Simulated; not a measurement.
# ScSb2N3: from a guess to a relaxed structure, part 4 of 4

The task: take a trial cell of ScSb2N3 to zero force and stress.

DFT PBE, scalar-relativistic, plane waves, PAW.

**5. Relaxation on the finer mesh**

The end of the coarse run is made exact in the group found at a tolerance of 0.06 Å and reduced to its primitive cell.

File input.yaml:

```yaml
crystal:
  lattice:
    - [5.0072576467, 0.0, 0.0]
    - [-2.5036288233, 4.3364123253, 0.0]
    - [0.0, 0.0, 4.2036113244]
  atoms:
    - { symbol: Sc, position: [0.0, 0.0, 0.5] }
    - { symbol: Sb, position: [0.3333333333, 0.6666666667, 0.0] }
    - { symbol: Sb, position: [0.6666666667, 0.3333333333, 0.0] }
    - { symbol: "N", position: [0.0, 0.0, 0.0] }
    - { symbol: "N", position: [0.3333333333, 0.6666666667, 0.5] }
    - { symbol: "N", position: [0.6666666667, 0.3333333333, 0.5] }
basis:
  ecutwfc: 420
kpoints:
  mp_grid: { grid: [12, 12, 10] }
hamiltonian:
  xc: pbe
scf:
  occupations: { method: gaussian, width: 0.1 }
output:
  forces: true
  stress: true
  eigenvalues: true
  write_density: true
  write_potential: true
  elf: true
  volumetric_format: npy
relax:
  adjacent_minimum: "off"
  f_tol: 0.01
  max_steps: 80
  cell: { stress_tol: 0.05 }
```

Started as:

```console
$ dft run input.yaml --threads 1 --pin off --max-ram 2560MiB --backend cpu --events-out ev --progress --plain --runs-dir out
```

Standard output:

```text
Warning: RAYON_NUM_THREADS=1 ignored (pool sized by the plan → 1); use --threads N
Engine: dft, aarch64-unknown-linux-gnu
Pseudopotentials: kind: paw
Pseudopotential: Sc, paw, valence charge 11, recommended cutoff 420 eV (normal), Sc.paw
Pseudopotential: Sb, paw, valence charge 15, recommended cutoff 420 eV (normal), Sb.paw
Pseudopotential: N, paw, valence charge 5, recommended cutoff 420 eV (normal), N.paw
Functional definition: PBE
  parameter kappa = 0.804
  parameter beta = 0.06672455060314922
  exchange = pbe_x(kappa = kappa, mu = beta*pi^2/3)
  correlation = pbe_c(beta = beta)
Crystal: 6 atoms, lattice volume = 91.275 Å³
Basis set: ecut = 420 eV, 1749 PW (Γ), exchange–correlation on 72×72×60 points (8 copies of the dense FFT grid, shifted against one another)
Bands: 34, of which v1, the nominal top of the filled ones, is band 28 counted from 1 (27 counted from 0)
Symmetry: 24 space group operations
Space group: P6/mmm (ITA 191), of the structure as read, at distance tolerance 4.5e-5 Å
k-points: 114 of 1440
Non-local potential: Sc, projectors of the file, l = 0: 3, l = 1: 2, l = 2: 3, l = 3: 1
Non-local potential: Sb, projectors of the file, l = 0: 2, l = 1: 2, l = 2: 2, l = 3: 2
Non-local potential: N, projectors of the file, l = 0: 2, l = 1: 2, l = 2: 1
PAW form: soft (Blöchl's): semilocal exchange-correlation on the pseudo side does not see the compensation charge
PAW one-centre angular grid: Sc, 590 points (default); XC on 64 Gauss nodes
PAW one-centre angular grid: Sb, 590 points (default); XC on 64 Gauss nodes
PAW one-centre angular grid: N, 110 points (default); XC on 64 Gauss nodes
Initial density: superposition of atomic densities (neutral atoms: chi_scale 0, normalization atom), corrected by the library's trained network
Initial wavefunctions: pseudopotential atomic-orbital guess
Functional: x = pbe(κ = 0.804, μ = 0.2195149727645171), c = pbe(β = 0.06672455060314922)
SCF iter   1: F=—  HF=-16253.204532 eV  |F-HF|=—  |Δ(HF+E_count)|=         —  Δρ=9.45e-3  dr2=1.52e-1  ethr=1.77e-3  ⟨swp⟩=5.7  Hψ=15992  notcnv=0
preconditioner: auto → Kerker (q_TF=auto, 2.515 Å⁻¹)  [metal: Δε(μ)=0.023 eV  Ē_g=8.054 eV  σ=0.100 eV  W_gap=0.13  n_scr=26 (ndim 8)  ℏωp=20.6 eV  f_vac=0.000  D(μ)=2.21/eV (n_scr^D=20)]
SCF iter   2: F=—  HF=-16253.179788 eV  |F-HF|=—  |Δ(HF+E_count)|=   2.47e-2  Δρ=4.87e-3  dr2=5.33e-2  ethr=2.71e-4  ⟨swp⟩=2.0  Hψ=5147  notcnv=0  defer=109
SCF iter   3: F=—  HF=-16253.166962 eV  |F-HF|=—  |Δ(HF+E_count)|=   1.28e-2  Δρ=1.17e-3  dr2=3.55e-3  ethr=9.52e-5  ⟨swp⟩=2.0  Hψ=4609  notcnv=0  defer=110
SCF iter   4: F=—  HF=-16253.166119 eV  |F-HF|=—  |Δ(HF+E_count)|=   8.43e-4  Δρ=3.26e-4  dr2=1.39e-4  ethr=6.33e-6  ⟨swp⟩=2.0  Hψ=5042  notcnv=0  defer=110
SCF iter   5: F=—  HF=-16253.166083 eV  |F-HF|=—  |Δ(HF+E_count)|=   3.64e-5  Δρ=1.24e-4  dr2=1.71e-5  ethr=2.49e-7  ⟨swp⟩=2.0  Hψ=6740  notcnv=0  defer=110
SCF iter   6: F=—  HF=-16253.166061 eV  |F-HF|=—  |Δ(HF+E_count)|=   2.18e-5  Δρ=2.21e-5  dr2=5.75e-7  ethr=3.06e-8  ⟨swp⟩=2.7  Hψ=6654  notcnv=0  defer=141
SCF iter   7: F=-16253.166061 eV  HF=-16253.166061 eV  |F-HF|=2.40e-10  |Δ(HF+E_count)|=   1.61e-7  Δρ=4.82e-6  dr2=2.28e-8  ethr=1.79e-10  ⟨swp⟩=13.5  Hψ=27439  notcnv=0
SCF 1 converged in 7 iterations: F = -16253.166061 eV  dr2 = 2.28e-8
relax step   1: F+E_penalty+E_count = -16253.16606111 eV  Δ(F+E_penalty+E_count) = +0.000e0 eV  max|allowed force component| = 1.511e-16 eV/Å  Δτ_max = 0.0000 Å  P = -0.181 GPa  Ω = 91.275 Å³  (7 SCF iters, dr2 threshold 1.00e-7 eV, accepted)
Crystal: 6 atoms, lattice volume = 91.598 Å³
Basis set: ecut = 420 eV, 1773 PW (Γ), exchange–correlation on 72×72×60 points (8 copies of the dense FFT grid, shifted against one another)
Initial density: handed on by an earlier stage of this run
Initial wavefunctions: those handed on with the density
iter 1 solved again at ethr=7.22e-7 eV; its pass at ethr=3.10e-3 eV (dr2=4.04e-4 eV) is discarded
SCF iter   1: F=—  HF=-16253.166229 eV  |F-HF|=—  |Δ(HF+E_count)|=         —  Δρ=5.66e-4  dr2=4.04e-4  ethr=7.22e-7  ⟨swp⟩=2.1  Hψ=19245  notcnv=0  defer=1
preconditioner: auto → Kerker (q_TF=auto, 2.513 Å⁻¹)  [metal: Δε(μ)=0.024 eV  Ē_g=8.126 eV  σ=0.100 eV  W_gap=0.13  n_scr=26 (ndim 8)  ℏωp=20.5 eV  f_vac=0.000  D(μ)=2.56/eV (n_scr^D=20)]
SCF iter   2: F=—  HF=-16253.166147 eV  |F-HF|=—  |Δ(HF+E_count)|=   8.20e-5  Δρ=2.49e-4  dr2=8.61e-5  ethr=7.21e-7  ⟨swp⟩=2.0  Hψ=4307  notcnv=0
SCF iter   3: F=—  HF=-16253.166129 eV  |F-HF|=—  |Δ(HF+E_count)|=   1.75e-5  Δρ=7.66e-5  dr2=8.26e-6  ethr=1.54e-7  ⟨swp⟩=2.0  Hψ=4334  notcnv=0
iter 4 did not close the SCF: its close was put off for the readings that it lacked (scf_convergence_deferred on its scf_iter line)
SCF iter   4: F=-16253.166128 eV  HF=-16253.166128 eV  |F-HF|=9.57e-8  |Δ(HF+E_count)|=   1.38e-6  Δρ=1.68e-5  dr2=3.51e-7  ethr=1.47e-8  ⟨swp⟩=2.3  Hψ=5454  notcnv=0
iter 5 did not close the SCF: its close was put off for the readings that it lacked (scf_convergence_deferred on its scf_iter line)
SCF iter   5: F=-16253.166128 eV  HF=-16253.166128 eV  |F-HF|=1.38e-8  |Δ(HF+E_count)|=   2.13e-8  Δρ=4.96e-6  dr2=2.94e-8  ethr=6.26e-10  ⟨swp⟩=2.1  Hψ=5125  notcnv=0
SCF iter   6: F=-16253.166128 eV  HF=-16253.166128 eV  |F-HF|=1.38e-9  |Δ(HF+E_count)|=   2.43e-9  Δρ=1.42e-6  dr2=2.39e-9  ethr=5.25e-11  ⟨swp⟩=5.8  Hψ=22836  notcnv=0
SCF 2 converged in 6 iterations: F = -16253.166128 eV  dr2 = 2.39e-9
relax step   2: F+E_penalty+E_count = -16253.16612804 eV  Δ(F+E_penalty+E_count) = -6.693e-5 eV  max|allowed force component| = 2.220e-16 eV/Å  Δτ_max = 0.0000 Å  P = -0.277 GPa  Ω = 91.598 Å³  energy of the carried Pulay correction = -6.955e-4 eV  (6 SCF iters, dr2 threshold 6.00e-7 eV, accepted)
Crystal: 6 atoms, lattice volume = 91.344 Å³
Basis set: ecut = 420 eV, 1771 PW (Γ), exchange–correlation on 72×72×60 points (8 copies of the dense FFT grid, shifted against one another)
iter 1 solved again at ethr=2.06e-6 eV; its pass at ethr=3.10e-3 eV (dr2=1.16e-3 eV) is discarded
SCF iter   1: F=—  HF=-16253.167013 eV  |F-HF|=—  |Δ(HF+E_count)|=         —  Δρ=9.66e-4  dr2=1.22e-3  ethr=2.06e-6  ⟨swp⟩=2.3  Hψ=18316  notcnv=0
preconditioner: auto → Kerker (q_TF=auto, 2.515 Å⁻¹)  [metal: Δε(μ)=0.014 eV  Ē_g=8.144 eV  σ=0.100 eV  W_gap=0.08  n_scr=26 (ndim 8)  ℏωp=20.6 eV  f_vac=0.000  D(μ)=2.56/eV (n_scr^D=20)]
SCF iter   2: F=—  HF=-16253.166804 eV  |F-HF|=—  |Δ(HF+E_count)|=   2.09e-4  Δρ=3.55e-4  dr2=2.12e-4  ethr=2.06e-6  ⟨swp⟩=2.0  Hψ=4631  notcnv=0
SCF iter   3: F=—  HF=-16253.166737 eV  |F-HF|=—  |Δ(HF+E_count)|=   6.69e-5  Δρ=9.84e-5  dr2=1.69e-5  ethr=3.79e-7  ⟨swp⟩=2.0  Hψ=4748  notcnv=0
iter 4 did not close the SCF: its close was put off for the readings that it lacked (scf_convergence_deferred on its scf_iter line)
SCF iter   4: F=-16253.166733 eV  HF=-16253.166733 eV  |F-HF|=2.28e-7  |Δ(HF+E_count)|=   3.92e-6  Δρ=1.82e-5  dr2=4.52e-7  ethr=3.01e-8  ⟨swp⟩=2.0  Hψ=5106  notcnv=0
iter 5 did not close the SCF: its close was put off for the readings that it lacked (scf_convergence_deferred on its scf_iter line)
SCF iter   5: F=-16253.166733 eV  HF=-16253.166733 eV  |F-HF|=6.70e-9  |Δ(HF+E_count)|=   1.63e-9  Δρ=5.43e-6  dr2=2.60e-8  ethr=8.07e-10  ⟨swp⟩=2.1  Hψ=4992  notcnv=0
SCF iter   6: F=-16253.166733 eV  HF=-16253.166733 eV  |F-HF|=4.87e-10  |Δ(HF+E_count)|=   1.66e-9  Δρ=1.62e-6  dr2=2.41e-9  ethr=4.64e-11  ⟨swp⟩=5.9  Hψ=23040  notcnv=0
SCF 3 converged in 6 iterations: F = -16253.166733 eV  dr2 = 2.41e-9
relax step   3: F+E_penalty+E_count = -16253.16673297 eV  Δ(F+E_penalty+E_count) = -6.049e-4 eV  max|allowed force component| = 1.110e-16 eV/Å  Δτ_max = 0.0000 Å  P = +0.253 GPa  Ω = 91.344 Å³  energy of the carried Pulay correction = -1.905e-4 eV  (6 SCF iters, dr2 threshold 6.00e-7 eV, accepted)
Crystal: 6 atoms, lattice volume = 91.497 Å³
iter 1 solved again at ethr=3.40e-7 eV; its pass at ethr=3.10e-3 eV (dr2=1.91e-4 eV) is discarded
SCF iter   1: F=—  HF=-16253.166639 eV  |F-HF|=—  |Δ(HF+E_count)|=         —  Δρ=3.91e-4  dr2=2.04e-4  ethr=3.40e-7  ⟨swp⟩=3.0  Hψ=19150  notcnv=0
preconditioner: auto → Kerker (q_TF=auto, 2.514 Å⁻¹)  [metal: Δε(μ)=0.019 eV  Ē_g=8.132 eV  σ=0.100 eV  W_gap=0.11  n_scr=26 (ndim 8)  ℏωp=20.5 eV  f_vac=0.000  D(μ)=2.57/eV (n_scr^D=20)]
SCF iter   2: F=—  HF=-16253.166586 eV  |F-HF|=—  |Δ(HF+E_count)|=   5.31e-5  Δρ=1.47e-4  dr2=3.75e-5  ethr=3.40e-7  ⟨swp⟩=2.0  Hψ=4604  notcnv=0
SCF iter   3: F=—  HF=-16253.166578 eV  |F-HF|=—  |Δ(HF+E_count)|=   8.11e-6  Δρ=4.15e-5  dr2=3.12e-6  ethr=6.70e-8  ⟨swp⟩=2.0  Hψ=4797  notcnv=0
iter 4 did not close the SCF: its close was put off for the readings that it lacked (scf_convergence_deferred on its scf_iter line)
SCF iter   4: F=-16253.166578 eV  HF=-16253.166578 eV  |F-HF|=3.21e-8  |Δ(HF+E_count)|=   6.58e-7  Δρ=6.44e-6  dr2=6.22e-8  ethr=5.56e-9  ⟨swp⟩=2.0  Hψ=5106  notcnv=0
iter 5 did not close the SCF: its close was put off for the readings that it lacked (scf_convergence_deferred on its scf_iter line)
SCF iter   5: F=-16253.166578 eV  HF=-16253.166578 eV  |F-HF|=1.29e-9  |Δ(HF+E_count)|=  9.44e-10  Δρ=2.01e-6  dr2=3.97e-9  ethr=1.11e-10  ⟨swp⟩=2.3  Hψ=5346  notcnv=0
SCF iter   6: F=-16253.166578 eV  HF=-16253.166578 eV  |F-HF|=2.18e-11  |Δ(HF+E_count)|=  2.49e-10  Δρ=5.62e-7  dr2=2.89e-10  ethr=7.09e-12  ⟨swp⟩=5.1  Hψ=21369  notcnv=0
SCF 4 converged in 6 iterations: F = -16253.166578 eV  dr2 = 2.89e-10
relax step   4: F+E_penalty+E_count = -16253.16657760 eV  Δ(F+E_penalty+E_count) = +1.554e-4 eV  max|allowed force component| = 1.172e-16 eV/Å  Δτ_max = 0.0000 Å  P = -0.001 GPa  Ω = 91.497 Å³  energy of the carried Pulay correction = -5.006e-4 eV  (6 SCF iters, dr2 threshold 6.00e-7 eV, accepted)
Initial wavefunctions: pseudopotential atomic-orbital guess (no wavefunctions were taken with the density)
iter 1 solved again at ethr=1.97e-7 eV; its pass at ethr=3.10e-3 eV (dr2=1.10e-4 eV) is discarded
SCF iter   1: F=—  HF=-16253.167103 eV  |F-HF|=—  |Δ(HF+E_count)|=         —  Δρ=2.27e-5  dr2=5.45e-8  ethr=1.97e-7  ⟨swp⟩=3.0  Hψ=25035  notcnv=0
eigensolver tolerance schedule: the retry pair's looser diagonalisation over-reported the residual by 2022.89 of it (diagonalisation noise at 0.15 of the residual, at the tolerance the schedule requests for it); recorded, not acted on — ethr = c·dr2/N_el stays at c = 1.0e-1
preconditioner: auto → Kerker (q_TF=auto, 2.514 Å⁻¹)  [metal: Δε(μ)=0.017 eV  Ē_g=8.132 eV  σ=0.100 eV  W_gap=0.10  n_scr=26 (ndim 8)  ℏωp=20.5 eV  f_vac=0.000  D(μ)=2.56/eV (n_scr^D=20)]
SCF iter   2: F=—  HF=-16253.167086 eV  |F-HF|=—  |Δ(HF+E_count)|=   1.66e-5  Δρ=1.24e-5  dr2=1.51e-8  ethr=9.73e-11  ⟨swp⟩=3.1  Hψ=8284  notcnv=0
SCF iter   3: F=—  HF=-16253.167086 eV  |F-HF|=—  |Δ(HF+E_count)|=   1.78e-7  Δρ=2.41e-6  dr2=1.26e-9  ethr=2.70e-11  ⟨swp⟩=2.0  Hψ=5481  notcnv=0
SCF iter   4: F=—  HF=-16253.167086 eV  |F-HF|=—  |Δ(HF+E_count)|=   5.53e-9  Δρ=5.98e-7  dr2=1.47e-10  ethr=2.24e-12  ⟨swp⟩=2.0  Hψ=5466  notcnv=0
iter 5 did not close the SCF: its close was put off for the readings that it lacked (scf_convergence_deferred on its scf_iter line)
SCF iter   5: F=-16253.167086 eV  HF=-16253.167086 eV  |F-HF|=3.64e-12  |Δ(HF+E_count)|=  1.60e-10  Δρ=1.58e-7  dr2=1.06e-11  ethr=1.00e-12  ⟨swp⟩=1.0  Hψ=3876  notcnv=0
SCF iter   6: F=-16253.167086 eV  HF=-16253.167086 eV  |F-HF|=9.09e-12  |Δ(HF+E_count)|=  1.27e-11  Δρ=2.70e-8  dr2=5.02e-13  ethr=1.00e-12  ⟨swp⟩=4.0  Hψ=16243  notcnv=0
SCF 5 converged in 6 iterations: F = -16253.167086 eV  dr2 = 5.02e-13
relax step   5: F+E_penalty+E_count = -16253.16708643 eV  Δ(F+E_penalty+E_count) = -5.088e-4 eV  max|allowed force component| = 1.434e-16 eV/Å  Δτ_max = 0.0000 Å  P = +0.006 GPa  Ω = 91.497 Å³  stress off target by 1.34e-2 GPa  SCF on the basis re-selected at this cell (its energy is not comparable with the rows above)  (6 SCF iters)
basis re-selected at this cell: Δ(F+E_penalty+E_count) = -5.088e-4 eV, ΔP = +0.007 GPa vs the last step (what re-selecting the basis moved, of the pressure what is left beyond the Pulay correction that the steps carried, after the strain that the cell walked since its last selection, with what the two solves' SCF thresholds leave and, on support functions, any second-order correction that the steps lacked; it is no measure of the basis error at this ecutwfc). This SCF's stress stands 1.34e-2 GPa from its target on what of the cell is left free (relax.cell.stress_tol is 5.00e-2 GPa) and its largest allowed force component is 1.43e-16 eV/Å (relax.f_tol is 1.00e-2 eV/Å): within both
SCF converged after 6 iterations
Free energy (F): -16253.167086 eV
Harris-Foulkes:  -16253.167086 eV  (|F-HF|=9.09e-12)
Internal energy: -16253.154269 eV  (E = F + TS)
E sigma→0 (E₀):  -16253.160678 eV
Entropy (-TS):   -0.012818 eV (-2.136 meV/atom)
Fermi energy:    11.003195 eV
--- Per-component energies (eV) ---
  E_band       = -395.606555
  E_kinetic    = 1055.876931
  E_local      = -4068.463380  (includes V_loc(G=0)·N_el)
  E_nonlocal   = 946.660603
  E_hartree    = 1690.937824
  E_xc         = -560.254567
  E_vxc        = -549.215313  (∫ρ·V_xc dr)
  E_paw        = -10487.458413  (= ΣΔE_a)
  E_vpaw       = -1162.341335  (= ΣTr[D̂ρ^β])
  E_aug_tail   = 0.000277  (compensation charges beyond the density's cutoff)
  E_ewald      = -4830.453543
  E_smearing   = -0.012818  (= −TS)
  E_closure    = 0.000000  (closes the sum)
  Σ components = -16253.167086   (vs F -16253.167086, Δ=0.00e0)
--- Forces (eV/Å), atoms counted from 1 ---
  atom   1  Sc     0.00000000     0.00000000     0.00000000
  atom   2  Sb     0.00000000    -0.00000000     0.00000000
  atom   3  Sb    -0.00000000     0.00000000     0.00000000
  atom   4  N      0.00000000    -0.00000000     0.00000000
  atom   5  N      0.00000000    -0.00000000     0.00000000
  atom   6  N     -0.00000000     0.00000000     0.00000000
  max |Σ_I F_I| component: 6.48e-17 eV/Å
--- Stress (GPa, compression-positive) ---
        0.013403       0.000000       0.000000
        0.000000       0.013403       0.000000
        0.000000       0.000000      -0.009440
  P = ⅓ Tr σ = 0.0058 GPa (0.058 kbar)
--- Band table (eV; the first three rows and the last of 114) ---
  k-point 0: bands = ["-38.4345", "-18.3518", "-18.3518", "-18.3242", "-18.2506", "-18.2506", "-18.2266", "-18.2266", "-18.1968", "-18.1601", "-18.1601", "-17.0957", "-17.0957", "-16.9229", "-4.4894", "-2.1510", "-1.7897", "3.6614", "4.7824", "6.1826", "6.1826", "6.3758", "7.5750", "7.5750", "7.9750", "10.1990", "10.8345", "10.8345", "11.3406", "11.3406", "13.1044", "13.1044", "14.2254", "14.4198"]
  k-point 1: bands = ["-38.4344", "-18.3518", "-18.3518", "-18.3222", "-18.2505", "-18.2505", "-18.2270", "-18.2270", "-18.1948", "-18.1605", "-18.1605", "-17.0954", "-17.0954", "-16.9284", "-4.4190", "-2.1297", "-1.7686", "2.7525", "5.6627", "5.8449", "6.2656", "6.2656", "7.5721", "7.5721", "8.8669", "9.9149", "10.7460", "10.7460", "11.1074", "11.1074", "13.3157", "13.3157", "14.2546", "14.4233"]
  k-point 2: bands = ["-38.4342", "-18.3517", "-18.3517", "-18.3170", "-18.2503", "-18.2503", "-18.2281", "-18.2281", "-18.1895", "-18.1616", "-18.1616", "-17.0946", "-17.0946", "-16.9427", "-4.2110", "-2.0713", "-1.7464", "1.6722", "4.6800", "6.5119", "6.5119", "7.3574", "7.5606", "7.5606", "9.2990", "10.3772", "10.5079", "10.5079", "10.5794", "10.5794", "13.8275", "13.8275", "14.2589", "14.4322"]
  k-point 113: bands = ["-38.4335", "-18.4262", "-18.3447", "-18.3447", "-18.2388", "-18.1983", "-18.1983", "-18.1942", "-18.1942", "-18.1730", "-18.1556", "-17.0953", "-17.0953", "-16.9776", "-2.5491", "-2.5491", "-1.4445", "0.3336", "0.3336", "7.0669", "7.7861", "8.1187", "8.1187", "8.2251", "9.4173", "9.4173", "11.3008", "12.0502", "12.0502", "13.4397", "13.4397", "14.2916", "14.2916", "15.2648"]
--- Relaxed structure (4 steps of the walk, 4 accepted, 1 SCFs on fresh bases) ---
  F+E_penalty+E_count = -16253.16708643 eV   max|allowed force component| = 1.434e-16 eV/Å   (the final SCF, on the basis selected at the relaxed cell)
  cell:  # Å, volume = 91.4968 Å³
    - [5.0203336123424185, -2.8942740084621993e-11, 0.0]
    - [-2.510166806146144, 4.347736443775903, 0.0]
    - [0.0, 0.0, 4.191891255180364]
  atoms:
    - { symbol: Sc, position: [-1.0117476601471096e-35, -2.3440183957353828e-35, 0.4999999999999999] }
    - { symbol: Sb, position: [0.33333333333333326, 0.6666666666666665, 0.0] }
    - { symbol: Sb, position: [0.6666666666666666, 0.3333333333333333, 0.0] }
    - { symbol: N, position: [-3.182811574286755e-35, -6.045100073216115e-35, 0.0] }
    - { symbol: N, position: [0.33333333333333326, 0.6666666666666665, 0.4999999999999999] }
    - { symbol: N, position: [0.6666666666666666, 0.3333333333333333, 0.4999999999999999] }
```

It took 2 min on 1 thread of Arm Neoverse V1, shared host; peak memory 0.56 GiB.

Relaxation path:

```
step  energy from step 1 (eV/cell)  largest force component (eV/Å)  pressure (GPa)  volume (Å³)
   1                        0.0000                          0.0000           -0.18        91.28
   2                       -0.0001                          0.0000           -0.28        91.60
   3                       -0.0007                          0.0000            0.25        91.34
   4                       -0.0005                          0.0000            0.00        91.50
   5                       -0.0010                          0.0000            0.01        91.50
```

Step 1 is the start. Step 5 repeats the geometry before it on a plane-wave basis chosen anew for that cell, so its energy need not be comparable with the rows above.

|  | before | after | change |
| --- | --- | --- | --- |
| a (Å) | 5.007 | 5.020 | +0.3 % |
| b (Å) | 5.007 | 5.020 | +0.3 % |
| c (Å) | 4.204 | 4.192 | -0.3 % |
| volume (Å³/atom) | 15.21 | 15.25 | +0.2 % |
| shortest distance (Å) | 2.102 | 2.096 | -0.3 % |
| space group (0.01 Å) | P6/mmm | P6/mmm | same |

The run keeps the 24 symmetry operations of the start, so it could not have lowered the symmetry.

Density in a lattice plane of the grid's cell (edges 5.02 and 5.02 Å, at 0.000 of the third edge), which holds Sb and N.

Ten even steps from '0' (0.16 e/Å³) to '9' (20.86 e/Å³):
```
110000000000000000000011
000000000000000000000001
000000000000000000000000
000000001111000000000000
000000024431000000000000
000000258841000000000000
000001489731000000000000
000002465310000000000000
000001221000000000000000
000000000000000000000000
000000000000000012210000
000000000000001356420000
000000000000013798410000
000000000000014885200000
000000000000013442000000
000000000000011110000000
000000000000000000000000
010000000000000000000000
111000000000000000000001
111000000000000000000011
```
Columns run along the first of these edges and rows up along the second, over one cell in 24 and 20 even steps from the bottom left corner. Atoms in the plane (fractional): Sb at (0.33, 0.67), Sb at (0.67, 0.33), N at (1.00, 1.00).

ELF in the same plane.

Ten even steps from ' ' (0.00) to '@' (0.76):
```
--##@@@@**==::--++************==--::==##@@@@**--
%%@@@@**==----==++++++++++++++==----++%%@@@@%%%%
@@%%**--::--====================----++##@@@@@@@@
**==------====--::....::--======--::==**##%%%%%%
--::--======--..      ..--======--::--====++====
::--======--..        ..--======--::::::::::::::
==++++==--..          ::==++++++==--------------
****++==--..        ::==++******++==========++++
####++==--::......--==++**####++++==========++**
####++====------====++######++====------====++##
##**++==========++++####**++==--......::--==++##
**++++==========++******++==::        ..--==++**
==--------------==++++++==::          ..--==++++
::::::::::::::::--======--..        ..--======--
--====++====--::--======--..      ..--======--::
**%%%%%%##**==::--======--::....::--====------==
@@@@@@@@@@##++----====================--::--**%%
%%%%%%@@@@%%++----==++++++++++++++==----==**@@@@
----**@@@@##==::--==************++--::==**@@@@##
  ::##@@%%**--::--++**######**++--::--**%%@@##::
```
Columns run along the first of these edges and rows up along the second, over one cell in 24 and 20 even steps from the bottom left corner. Atoms in the plane (fractional): Sb at (0.33, 0.67), Sb at (0.67, 0.33), N at (1.00, 1.00).

Both are smooth fields of the valence electrons: close to the nuclei they are not physical.

The highest ELF values outside the cores: 0.89 in the shell around N, 0.6 Å from N; 0.86 beside N, off the lines to its neighbours, 0.7 Å from N; 0.61 on the Sb–Sb line, 1.4 Å from Sb.

**6. What came out**

What follows sums up all 4 parts. Changes of volume or cell count from the first structure of part 1.

| quantity | value |
| --- | --- |
| symmetry at the end (tolerance 0.05 Å) | space group P6/mmm (No. 191) |
| conventional cell | a = 5.020 Å, b = 5.020 Å, c = 4.192 Å, α = 90.00°, β = 90.00°, γ = 120.00° |
| volume | 15.25 Å³/atom |
| energy over the elements (uncorrected; H, N, O, F and Cl as molecules) | +0.61 eV/atom |
| gap on the mesh | none (metal) |

What this shows: The symmetry goes from space group P6mm (No. 183) to space group P6/mmm (No. 191), and the volume per atom shrinks by 26.7 % from the first guess. With a positive formation energy it can't be a ground state. No finished test with a distortion of lower symmetry is shown, so the end may be a saddle point. The runs treat Sb without spin-orbit coupling. Other magnetic orders were not searched.
